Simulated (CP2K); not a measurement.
# C3H7B (SMILES BC1CC1) at AM1

Aim: the energy difference between two shapes of C3H7B at AM1, from 2 runs. 

The calculation is run with CP2K 2026.2.

2 further runs of the same task are left out: 2 set aside as unsound or not needed.

## (1) The system as given

The species is C3H7B (11 atoms), meant as a singlet with charge 0. SMILES: `BC1CC1`. The coordinates come from a GFN2-xTB relaxation.

Bond lengths: B1–C2 1.536 Å, C2–C3 1.524 Å, C2–C4 1.524 Å, C3–C4 1.477 Å, B1–H5 1.170 Å, B1–H6 1.169 Å, C2–H7 1.086 Å, C3–H8 1.079 Å, C3–H9 1.080 Å, C4–H10 1.080 Å, C4–H11 1.079 Å. Some angles: B1–C2–C3 120.0°, B1–C2–C4 120.0°, C3–C2–C4 58.0°, C2–C3–C4 61.0°, C2–C4–C3 61.0°, B1–C2–H7 118.4°, C3–C2–H7 113.2°, C4–C2–H7 113.2°, C2–B1–H5 119.8°, C2–B1–H6 120.5°.

## (2) Energy and gradient at AM1

Input file cp2k_ase.py:

```python
import numpy as np
from ase import Atoms
from ase.calculators.cp2k import CP2K

atoms = Atoms(['B', 'C', 'C', 'C', 'H', 'H', 'H', 'H', 'H', 'H', 'H'],
              positions=[(-1.119980, 1.140220, -0.373800),
                         (0.180720, 0.537620, 0.176700),
                         (0.175250, -0.861840, 0.781120),
                         (0.827540, -0.649890, -0.527140),
                         (-1.914280, 0.446120, -0.879790),
                         (-1.325100, 2.288120, -0.287420),
                         (0.900880, 1.202350, 0.643470),
                         (-0.764800, -1.391090, 0.808200),
                         (0.791780, -1.021230, 1.653350),
                         (1.905940, -0.659590, -0.582270),
                         (0.342050, -1.030790, -1.412410)])
atoms.set_cell([13.8, 13.7, 13.1])
atoms.center()
inp = """
&FORCE_EVAL
 METHOD Quickstep
 &DFT
  &QS
   METHOD AM1
   EPS_DEFAULT 1.0E-10
   &SE
    &COULOMB
     CUTOFF [angstrom] 50
     RC_RANGE [angstrom] 0
    &END COULOMB
    &EXCHANGE
     CUTOFF [angstrom] 50
     RC_RANGE [angstrom] 0
    &END EXCHANGE
   &END SE
  &END QS
  # no periodic images
  &POISSON
   PERIODIC NONE
   POISSON_SOLVER ANALYTIC
  &END POISSON
  # self-consistent field
  &SCF
   SCF_GUESS ATOMIC
   EPS_SCF 1.0E-07
   MAX_SCF 150
   ADDED_MOS 4
   &DIAGONALIZATION
    ALGORITHM STANDARD
   &END DIAGONALIZATION
   &MIXING
    METHOD DIRECT_P_MIXING
    ALPHA 0.4
   &END MIXING
  &END SCF
  &PRINT
   &MOMENTS
    PERIODIC F
    REFERENCE COM
    MAX_MOMENT 1
   &END MOMENTS
   &MO ON
    ENERGIES T
    OCCUPATION_NUMBERS T
    NDIGITS 6
    &EACH
     QS_SCF 0
    &END EACH
    ADD_LAST NUMERIC
   &END MO
   &HIRSHFELD OFF
   &END HIRSHFELD
  &END PRINT
 &END DFT
 &SUBSYS
 &END SUBSYS
&END FORCE_EVAL
"""
cp2k = CP2K(command="cp2k.psmp -s", label="run", inp=inp, basis_set=None, basis_set_file=None, potential_file=None, pseudo_potential=None, xc=None, cutoff=None, max_scf=None, charge=None, uks=False,
            force_eval_method=None, print_level="LOW", poisson_solver=None, stress_tensor=False)
atoms.calc = cp2k
print("E / eV:", round(atoms.get_potential_energy(), 6))
forces = atoms.get_forces()
print(np.array2string(forces, precision=5, suppress_small=True))
print("largest force / (eV/A): %.4f" % np.linalg.norm(forces, axis=1).max())
```

Command:

```bash
OMP_NUM_THREADS=1 python cp2k_ase.py
```

Log:

```text
E / eV: -548.122577
[[ 0.83166 -0.21896  0.39667]
 [-0.08102 -1.02585 -0.21326]
 [-0.17551  0.73464 -0.24537]
 [-0.39631  0.66627  0.18715]
 [-0.48781 -0.56194 -0.34011]
 [-0.03479  0.79522  0.1058 ]
 [ 0.09031  0.88799  0.18893]
 [-0.82134 -0.56031  0.13915]
 [ 0.45546 -0.2378   0.8069 ]
 [ 0.94201 -0.07967 -0.16073]
 [-0.32267 -0.39958 -0.86512]]
largest force / (eV/A): 1.0509
```

run.out:

```text
CP2K| version string:                                       CP2K version 2026.2
 CP2K| Input file name                                                   run.inp

[... 16 lines left out ...]
 *** WARNING in qs_kind_types.F:2264 :: Information provided in the input ***
[... 5 lines left out ...]
 *** WARNING in qs_kind_types.F:2264 :: Information provided in the input ***
[... 75 lines left out ...]
  *** SCF run converged in    17 steps ***
[... 9 lines left out ...]
  Heat of formation [kcal/mol]:                                40.32219194073181
[... 14 lines left out ...]
 SE_DIPOLE| Moment [a.u.]          -0.17117079       0.18168284      -0.05461272
[... 1 line left out ...]
 SE_DIPOLE| Derivative [a.u.]       0.00000000       0.00000000       0.00000000
[... 27 lines left out ...]
 -------------------------------------------------------------------------------
```

It took 1.9 s on 1 thread of AMD EPYC 7R43 (Zen 3), shared host; peak memory 0.18 GiB.

## (3) The distorted shape

Input file run.py:

```python
import numpy as np
from ase import Atoms
from ase.calculators.cp2k import CP2K

atoms = Atoms(['B', 'C', 'C', 'C', 'H', 'H', 'H', 'H', 'H', 'H', 'H'],
              positions=[(-1.037456, 1.096016, -0.516769),
                         (0.072297, 0.495654, 0.314270),
                         (0.102163, -0.943465, 0.693996),
                         (0.788618, -0.651199, -0.601479),
                         (-1.835718, 0.587394, -0.742930),
                         (-1.445791, 2.326392, -0.280116),
                         (0.889840, 1.183482, 0.612780),
                         (-0.910458, -1.421042, 0.774518),
                         (0.676766, -1.047153, 1.684485),
                         (1.866363, -0.672314, -0.645871),
                         (0.342177, -0.984458, -1.484510)])
atoms.set_cell([13.7, 13.7, 13.2])
atoms.center()
inp = """
&FORCE_EVAL
 METHOD Quickstep
 &DFT
  # Quickstep
  &QS
   METHOD AM1
   EPS_DEFAULT 1.0E-10
   &SE
    &COULOMB
     CUTOFF [angstrom] 50
     RC_RANGE [angstrom] 0
    &END COULOMB
    &EXCHANGE
     CUTOFF [angstrom] 50
     RC_RANGE [angstrom] 0
    &END EXCHANGE
   &END SE
  &END QS
  # no periodic images
  &POISSON
   PERIODIC NONE
   POISSON_SOLVER ANALYTIC
  &END POISSON
  &SCF
   SCF_GUESS ATOMIC
   EPS_SCF 1.0E-07
   MAX_SCF 150
   ADDED_MOS 4
   &DIAGONALIZATION
    ALGORITHM STANDARD
   &END DIAGONALIZATION
   &MIXING
    METHOD DIRECT_P_MIXING
    ALPHA 0.4
   &END MIXING
  &END SCF
  &PRINT
   &MOMENTS
    PERIODIC F
    REFERENCE COM
    MAX_MOMENT 1
   &END MOMENTS
   &MO ON
    ENERGIES T
    OCCUPATION_NUMBERS T
    NDIGITS 6
    &EACH
     QS_SCF 0
    &END EACH
    ADD_LAST NUMERIC
   &END MO
   &HIRSHFELD OFF
   &END HIRSHFELD
  &END PRINT
 &END DFT
 # structure
 &SUBSYS
 &END SUBSYS
&END FORCE_EVAL
"""
cp2k = CP2K(command="cp2k.psmp -s", label="run", inp=inp, basis_set=None, basis_set_file=None, potential_file=None, pseudo_potential=None, xc=None, cutoff=None, max_scf=None, charge=None, uks=False,
            force_eval_method=None, print_level="LOW", poisson_solver=None, stress_tensor=False)
atoms.calc = cp2k
e = atoms.get_potential_energy()
f = atoms.get_forces()
print(f"energy = {e:.6f} eV")
print("forces (eV/angstrom):")
for s, v in zip(atoms.get_chemical_symbols(), f):
    print(f"{s:2s} {v[0]:10.5f} {v[1]:10.5f} {v[2]:10.5f}")
```

Command:

```bash
OMP_NUM_THREADS=1 python run.py
```

Log:

```text
energy = -545.807962 eV
forces (eV/angstrom):
B     3.40607    8.27652    5.49936
C     3.19398   -0.60741   -3.67808
C    -0.28398    0.53656    2.11877
C    -0.80119    0.79964    3.47969
H    -7.00466   -5.41265   -3.54411
H     1.99931   -2.51369   -1.16156
H    -0.68500    0.08996    0.73167
H     0.72391   -0.22928   -0.36139
H    -0.32007   -0.58921   -1.27271
H     0.84910    0.15266    0.09950
H    -1.07746   -0.50309   -1.91115
```

run.out:

```text
CP2K| version string:                                       CP2K version 2026.2
 CP2K| Input file name                                                   run.inp

[... 16 lines left out ...]
 *** WARNING in qs_kind_types.F:2264 :: Information provided in the input ***
[... 5 lines left out ...]
 *** WARNING in qs_kind_types.F:2264 :: Information provided in the input ***
[... 79 lines left out ...]
  *** SCF run converged in    21 steps ***
[... 9 lines left out ...]
  Heat of formation [kcal/mol]:                                93.69849698622264
[... 14 lines left out ...]
 SE_DIPOLE| Moment [a.u.]          -0.37951720       0.36620945       0.14326267
[... 1 line left out ...]
 SE_DIPOLE| Derivative [a.u.]       0.00000000       0.00000000       0.00000000
[... 27 lines left out ...]
 -------------------------------------------------------------------------------
```

Wall time 1.9 s (1 thread of AMD EPYC 7R43 (Zen 3), shared host); peak memory 0.18 GiB.

## (4) Outcome

At AM1:

| quantity | value |
| --- | --- |
| first shape: total energy | -20.14313 Eh |
| first shape: dipole moment | 0.65 D |
| first shape: HOMO energy | -10.99 eV |
| first shape: LUMO energy | 1.43 eV |
| first shape: HOMO–LUMO gap | 12.42 eV |
| first shape: heat of formation | 40.3 kcal/mol |
| distorted shape: total energy | -20.05807 Eh |
| distorted shape: dipole moment | 1.39 D |
| distorted shape: HOMO energy | -10.34 eV |
| distorted shape: LUMO energy | 0.72 eV |
| distorted shape: HOMO–LUMO gap | 11.06 eV |
| distorted shape: heat of formation | 93.7 kcal/mol |
| energy change with the atoms displaced | 2.315 eV |

**Reading.** With the atoms displaced the energy rises by 2.31 eV (53 kcal/mol). The first shape isn't relaxed at this level, so the change isn't measured from a minimum.
